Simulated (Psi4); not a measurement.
# InHCl2 (SMILES [Cl][InH][Cl]) at wB97X/def2-SVPD (core potential), part 2 of 2

Psi4 1.11.

**3. The triplet at the same level**

Input file run.py:

```python
import psi4

psi4.set_memory('1600 MB')
psi4.set_num_threads(1)
psi4.set_output_file('cl2hin.out', False)

molecule = psi4.geometry("""
0 3
Cl    -1.807300     0.708800    -0.992600
In     0.149700     0.132200     0.095600
Cl     0.538000    -2.146000     0.019800
H      1.175200     1.244600     0.856900
units angstrom
symmetry c1
""")

psi4.set_options({
    'basis': 'def2-SVPD',
    'reference': 'uks',
    'puream': True,
    'e_convergence': 1e-09,
    'd_convergence': 1e-08,
    'scf_type': 'pk',
    'dft_radial_points': 99,
    'dft_spherical_points': 590,
    'maxiter': 200,
})

e_tot = psi4.energy('wb97x')
print(f'wb97x energy: {e_tot:.10f} Eh')
```

Run with:

```bash
python run.py
```

cl2hin.out:

```text
Psi4 1.11 release

   => Loading Basis Set <=

    Name: DEF2-SVPD
    Role: ORBITAL
    Keyword: BASIS

    !!!  WARNING: ECP capability is in beta. Please check occupations closely.  !!!

         ---------------------------------------------------------
                                   SCF
                              UKS Reference
                        1 Threads,   1525 MiB Core
         ---------------------------------------------------------

  ==> Geometry <==

    Molecular point group: c1
    Full point group: C1

    Geometry (in Angstrom), charge = 0, multiplicity = 3:

       Center              X                  Y                   Z               Mass
    ------------   -----------------  -----------------  -----------------  -----------------
         CL          -1.667399323455     0.890735489684    -0.873313724587    34.968852682000
         IN           0.289600676545     0.314135489684     0.214886275413   114.903878776000
         CL           0.677900676545    -1.964064510316     0.139086275413    34.968852682000
         H            1.315100676545     1.426535489684     0.976186275413     1.007825032230

  Running in c1 symmetry.

  Rotational constants: A =      0.21689  B =      0.06570  C =      0.05042 [cm^-1]
  Rotational constants: A =   6502.28349  B =   1969.60775  C =   1511.69882 [MHz]
  Nuclear repulsion =  214.953731184277160

  Charge       = 0
  Multiplicity = 3
  Electrons    = 56
  Nalpha       = 29
  Nbeta        = 27

  ==> Algorithm <==

  SCF Algorithm Type is PK.
  DIIS enabled.
  MOM disabled.
  Fractional occupation disabled.
  Guess Type is SAD.
  Energy threshold   = 1.00e-09
  Density threshold  = 1.00e-08
  Integral threshold = 1.00e-12

  ==> Primary Basis <==

  Basis Set: DEF2-SVPD
    Blend: DEF2-SVPD
    Number of shells: 38
    Number of basis functions: 94
    Number of Cartesian functions: 101
    Spherical Harmonics?: true
    Max angular momentum: 2

  Core potential: DEF2-SVPD
    Number of shells: 4
    Number of ECP primitives: 18
    Number of ECP core electrons: 28
    Max angular momentum: 3

  ==> DFT Potential <==

   => LibXC <=

    Version 7.1.2

   => Composite Functional: WB97X <=

    wB97X Hyb-GGA Exchange-Correlation Functional

    Deriv               =              1
    GGA                 =           TRUE
    Meta                =          FALSE

    Exchange Hybrid     =           TRUE
    MP2 Hybrid          =          FALSE

   => Exchange-Correlation Functionals <=

    1.0000   wB97X range-separated functional

   => Exact (HF) Exchange <=

    0.8423            HF,LR [omega = 0.3000]
    0.1577               HF

   => LibXC Density Thresholds  <==

    XC_HYB_GGA_XC_WB97X:  1.00E-14

   => Molecular Quadrature <=

    Radial Scheme          =       TREUTLER
    Pruning Scheme         =           NONE
    Nuclear Scheme         =       TREUTLER

    Blocking Scheme        =         OCTREE
    BS radius alpha        =              1
    Pruning alpha          =              1
    Radial Points          =             99
    Spherical Points       =            590
    Total Points           =         225236
    Total Blocks           =           1781
    Max Points             =            256
    Max Functions          =             92
    Weights Tolerance      =       1.00E-15

  ==> Integral Setup <==

  Using in-core PK algorithm.
   Calculation information:
      Number of atoms:                   4
      Number of AO shells:              38
      Number of primitives:             73
      Number of atomic orbitals:       101
      Number of basis functions:        94

      Integral cutoff                 1.00e-12
      Number of threads:                 1

  Performing in-core PK
  Using 29911035 doubles for integral storage.
  We computed 252858 shell quartets total.
  Whereas there are 274911 unique shell quartets.

  Computing range-separated integrals for PK
  We computed 252858 wK shell quartets total.
  Whereas there are 274911 wK unique shell quartets.

  ==> DiskJK: Disk-Based J/K Matrices <==

    J tasked:                  Yes
    K tasked:                  Yes
    wK tasked:                 Yes
    Omega:               3.000E-01
    Memory [MiB]:              653
    Schwarz Cutoff:          1E-12

  Cached 100.0% of DFT collocation blocks in 0.480 [GiB].

  Minimum eigenvalue in the overlap matrix is 1.7142044252E-03.
  Reciprocal condition number of the overlap matrix is 2.9832836360E-04.
    Using symmetric orthogonalization.

  ==> Pre-Iterations <==

  SCF Guess: Superposition of Atomic Densities via on-the-fly atomic UHF (no occupation information).

   -------------------------
    Irrep   Nso     Nmo
   -------------------------
     A         94      94
   -------------------------
    Total      94      94
   -------------------------

  ==> Iterations <==

                        Total Energy        Delta E     RMS |[F,P]|

   @UKS iter SAD: -1109.83308929092186   -1.10983e+03   0.00000e+00
   @UKS iter   1: -1110.67916641925535   -8.46077e-01   4.23467e-03 ADIIS/DIIS
   @UKS iter   2: -1110.74310523300778   -6.39388e-02   2.43098e-03 ADIIS/DIIS
   @UKS iter   3: -1110.76608795752395   -2.29827e-02   2.26997e-04 ADIIS/DIIS
   @UKS iter   4: -1110.76704615695758   -9.58199e-04   1.22451e-04 ADIIS/DIIS
   @UKS iter   5: -1110.76735927126265   -3.13114e-04   6.94857e-05 DIIS
   @UKS iter   6: -1110.76748733816044   -1.28067e-04   3.69909e-05 DIIS
   @UKS iter   7: -1110.76756601779766   -7.86796e-05   2.85442e-05 DIIS
   @UKS iter   8: -1110.76763836198711   -7.23442e-05   1.56993e-05 DIIS
   @UKS iter   9: -1110.76767090865701   -3.25467e-05   7.09657e-06 DIIS
   @UKS iter  10: -1110.76767428251355   -3.37386e-06   3.62008e-06 DIIS
   @UKS iter  11: -1110.76767486846052   -5.85947e-07   1.34717e-06 DIIS
   @UKS iter  12: -1110.76767501727477   -1.48814e-07   9.06076e-07 DIIS
   @UKS iter  13: -1110.76767512497167   -1.07697e-07   6.93404e-07 DIIS
   @UKS iter  14: -1110.76767523525859   -1.10287e-07   3.88594e-07 DIIS
   @UKS iter  15: -1110.76767526931872   -3.40601e-08   1.90389e-07 DIIS
   @UKS iter  16: -1110.76767527546122   -6.14250e-09   9.16049e-08 DIIS
   @UKS iter  17: -1110.76767527606853   -6.07315e-10   6.29834e-08 DIIS
   @UKS iter  18: -1110.76767527632705   -2.58524e-10   4.77297e-08 DIIS
   @UKS iter  19: -1110.76767527654215   -2.15095e-10   4.09642e-08 DIIS
   @UKS iter  20: -1110.76767527676020   -2.18051e-10   3.21564e-08 DIIS
   @UKS iter  21: -1110.76767527702486   -2.64663e-10   2.70107e-08 DIIS
   @UKS iter  22: -1110.76767527721381   -1.88948e-10   1.54221e-08 DIIS
   @UKS iter  23: -1110.76767527726179   -4.79758e-11   1.17693e-08 DIIS
   @UKS iter  24: -1110.76767527728339   -2.16005e-11   8.70164e-09 DIIS
  Energy and wave function converged.

  ==> Post-Iterations <==

   Electrons on quadrature grid:
      Nalpha   =   29.0000007250 ; deviation = 7.250e-07
      Nbeta    =   27.0000007540 ; deviation = 7.540e-07
      Ntotal   =   56.0000014791 ; deviation = 1.479e-06

   @Spin Contamination Metric:   1.678304259E-02
   @S^2 Expected:                2.000000000E+00
   @S^2 Observed:                2.016783043E+00
   @S   Expected:                1.000000000E+00
   @S   Observed:                1.000000000E+00

    Orbital Energies [Eh]
    ---------------------

    Alpha Occupied:

       1A   -101.487686     2A   -101.487670     3A     -9.558718
       4A     -9.558702     5A     -7.326930     6A     -7.326912
       7A     -7.318741     8A     -7.318719     9A     -7.317486
      10A     -7.317471    11A     -4.823235    12A     -3.233590
      13A     -3.231353    14A     -3.230939    15A     -0.977127
      16A     -0.974084    17A     -0.933554    18A     -0.919509
      19A     -0.918160    20A     -0.905039    21A     -0.896643
      22A     -0.600679    23A     -0.509145    24A     -0.493767
      25A     -0.454427    26A     -0.452881    27A     -0.440096
      28A     -0.439377    29A     -0.215222

    Alpha Virtual:

      30A     -0.010750    31A      0.049758    32A      0.056078
      33A      0.112260    34A      0.113178    35A      0.122878
      36A      0.126404    37A      0.139508    38A      0.139817
      39A      0.162254    40A      0.167531    41A      0.167715
      42A      0.183191    43A      0.200662    44A      0.201363
      45A      0.227977    46A      0.237425    47A      0.262731
      48A      0.269780    49A      0.280929    50A      0.296037
      51A      0.316036    52A      0.317552    53A      0.326004
      54A      0.333118    55A      0.347194    56A      0.353306
      57A      0.364117    58A      0.385930    59A      0.415504
      60A      0.440136    61A      0.514441    62A      0.524053
      63A      0.561965    64A      0.602917    65A      0.608051
      66A      0.625195    67A      0.675144    68A      0.730675
      69A      0.869242    70A      0.938528    71A      0.955634
      72A      1.053301    73A      1.056914    74A      1.057795
      75A      1.070169    76A      1.081584    77A      1.082452
      78A      1.082910    79A      1.115024    80A      1.131523
      81A      1.145728    82A      1.161656    83A      1.161933
      84A      1.228437    85A      1.243312    86A      1.464726
      87A      1.497206    88A      1.676886    89A      1.740114
      90A      1.940734    91A     16.306562    92A     17.661463
      93A     17.818286    94A     61.843924

    Beta Occupied:

       1A   -101.484516     2A   -101.484500     3A     -9.555933
       4A     -9.555916     5A     -7.319123     6A     -7.319108
       7A     -7.315423     8A     -7.315403     9A     -7.315244
      10A     -7.315230    11A     -4.818417    12A     -3.228499
      13A     -3.227150    14A     -3.226725    15A     -0.960490
      16A     -0.955773    17A     -0.921038    18A     -0.914977
      19A     -0.914313    20A     -0.893034    21A     -0.884030
      22A     -0.544814    23A     -0.446392    24A     -0.445110
      25A     -0.444959    26A     -0.431021    27A     -0.404796

    Beta Virtual:

      28A     -0.214597    29A     -0.006651    30A      0.016987
      31A      0.064191    32A      0.067441    33A      0.124107
      34A      0.127612    35A      0.129502    36A      0.141691
      37A      0.151822    38A      0.161706    39A      0.166355
      40A      0.177099    41A      0.177115    42A      0.199664
      43A      0.206257    44A      0.213941    45A      0.232783
      46A      0.241773    47A      0.265535    48A      0.280244
      49A      0.289840    50A      0.299002    51A      0.317268
      52A      0.320704    53A      0.335135    54A      0.338376
      55A      0.345906    56A      0.353624    57A      0.362546
      58A      0.389257    59A      0.416783    60A      0.443714
      61A      0.519193    62A      0.530901    63A      0.572346
      64A      0.607350    65A      0.611139    66A      0.622777
      67A      0.684566    68A      0.734912    69A      0.915430
      70A      0.949165    71A      0.968143    72A      1.066525
      73A      1.067036    74A      1.075842    75A      1.086613
      76A      1.092839    77A      1.094753    78A      1.105679
      79A      1.126174    80A      1.150699    81A      1.151215
      82A      1.166589    83A      1.176773    84A      1.244445
      85A      1.261080    86A      1.479734    87A      1.510119
      88A      1.761578    89A      1.819949    90A      2.006686
      91A     16.310849    92A     17.663535    93A     17.822202
      94A     61.842381

    Final Occupation by Irrep:
              A
    DOCC [    27 ]
    SOCC [     2 ]
    NA   [    29 ]
    NB   [    27 ]

  @UKS Final Energy: -1110.76767527728339

   => Energetics <=

    Nuclear Repulsion Energy =            214.9537311842771601
    One-Electron Energy =               -2034.2842918635624301
    Two-Electron Energy =                 763.4386868407763131
    DFT Exchange-Correlation Energy =     -54.8758014387745732
    Empirical Dispersion Energy =           0.0000000000000000
    VV10 Nonlocal Energy =                  0.0000000000000000
    Total Energy =                      -1110.7676752772836153

  UHF NO Occupations:
  HONO-2 :   27  A 1.9955850
  HONO-1 :   28  A 1.0000000
  HONO-0 :   29  A 1.0000000
  LUNO+0 :   30  A 0.0044150
  LUNO+1 :   31  A 0.0033816
  LUNO+2 :   32  A 0.0001401
  LUNO+3 :   33  A 0.0001305

Computation Completed

Properties will be evaluated at   0.000000,   0.000000,   0.000000 [a0]

Properties computed using the SCF density matrix

 Multipole Moments:

 ------------------------------------------------------------------------------------
     Multipole            Electronic (a.u.)      Nuclear  (a.u.)        Total (a.u.)
 ------------------------------------------------------------------------------------

 L = 1.  Multiply by 2.5417464519 to convert [e a0] to [Debye]
 Dipole X            :         18.3920220          -17.8102192            0.5818028
 Dipole Y            :         19.9504017          -19.3190719            0.6313298
 Dipole Z            :         13.6479141          -13.2149844            0.4329297
 Magnitude           :                                                    0.9615092

 ------------------------------------------------------------------------------------

	total time  =         27 seconds =       0.45 minutes
```

On the terminal:

```text
Memory set to   1.490 GiB by Python driver.
  Threads set to 1 by Python driver.
wb97x energy: -1110.7676752773 Eh
```

Wall time 28 s (1 thread of Intel Xeon 6975P-C (Granite Rapids), shared host); peak memory 0.92 GiB.

**4. What came out**

This closing draws on all 2 parts.

Level: wB97X/def2-SVPD (core potential).

| quantity | value |
| --- | --- |
| singlet: total energy | -1110.98313 Eh |
| singlet: dipole moment | 2.73 D |
| singlet: HOMO energy | -11.41 eV |
| singlet: LUMO energy | -0.23 eV |
| singlet: HOMO–LUMO gap | 11.18 eV |
| triplet: total energy | -1110.76768 Eh |
| triplet: dipole moment | 2.44 D |
| triplet: HOMO energy (highest over α and β) | -5.86 eV |
| triplet: LUMO energy (lowest over α and β) | -5.84 eV |
| triplet: ⟨S²⟩ | 2.017 |
| vertical energy of the triplet above the singlet | 5.863 eV |

At this shape the triplet lies 5.86 eV (135 kcal/mol) above the singlet.
